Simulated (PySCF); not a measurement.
# C3LaN3 (La(NC)3): the cost of one run

Program: PySCF 2.14.0. Level of theory: BP86, La lcecp-1-SVP with ECP46, N def2-SVP, C def2-SVP; scalar-relativistic core potentials, no spin–orbit coupling. These are calculated values, not measurements.

1 further run of the same task is left out (for a known fault of the program).

## Step 1: The system as given

7 atoms, charge 0, spin multiplicity 1.

Bond lengths: La1–N2 2.437 Å, La1–N4 2.437 Å, La1–N6 2.437 Å, N2–C3 1.180 Å, N4–C5 1.180 Å, N6–C7 1.180 Å. Angles: N2–La1–N4 120.0°, N2–La1–N6 120.0°, N4–La1–N6 120.0°, La1–N2–C3 180.0°, La1–N4–C5 180.0°, La1–N6–C7 180.0°.

Geometry (Å):

```
La    0.00000    0.00000    0.00000
N     2.43660    0.00000    0.00000
C     3.61660    0.00000    0.00000
N    -1.21830    2.11020    0.00000
C    -1.80830    3.13210    0.00000
N    -1.21830   -2.11020    0.00000
C    -1.80830   -3.13210    0.00000
```

Formal oxidation states: La +3. The 4f shell is empty and lies in the core potential.

## Step 2: SCF at the start, singlet

File run.py (the lines that set the calculation):

```python
mol = gto.M(atom='''
La     0.00000     0.00000     0.00000
N      2.43660     0.00000     0.00000
C      3.61660     0.00000     0.00000
N     -1.21830     2.11020     0.00000
C     -1.80830     3.13210     0.00000
N     -1.21830    -2.11020     0.00000
C     -1.80830    -3.13210     0.00000''',
    basis={'La': 'lcecp-1-SVP', 'N': 'def2-SVP', 'C': 'def2-SVP'},
    ecp={'La': 'lcecp-1-SVP'},
    charge=0, spin=0)
mf = dft.RKS(mol, xc='B88,P86')
mf.grids.atom_grid = (50, 194)  # f atoms: unpruned, at least (60, 302)
mf = mf.density_fit()  # fitting sets: La AutoAux, N def2-universal-JKFIT, C def2-universal-JKFIT
mf.conv_tol = 1e-08; mf.max_cycle = 55
mf.kernel(dm0)  # dm0: free metal ions and neutral atoms
```

The run is started by

```
OMP_NUM_THREADS=2 python run.py
```

**Question.** How long does this run take on 2 threads of Arm Neoverse V1, shared host, and how much memory does it need?

About 4.3 s, with a peak of 0.6 GiB.
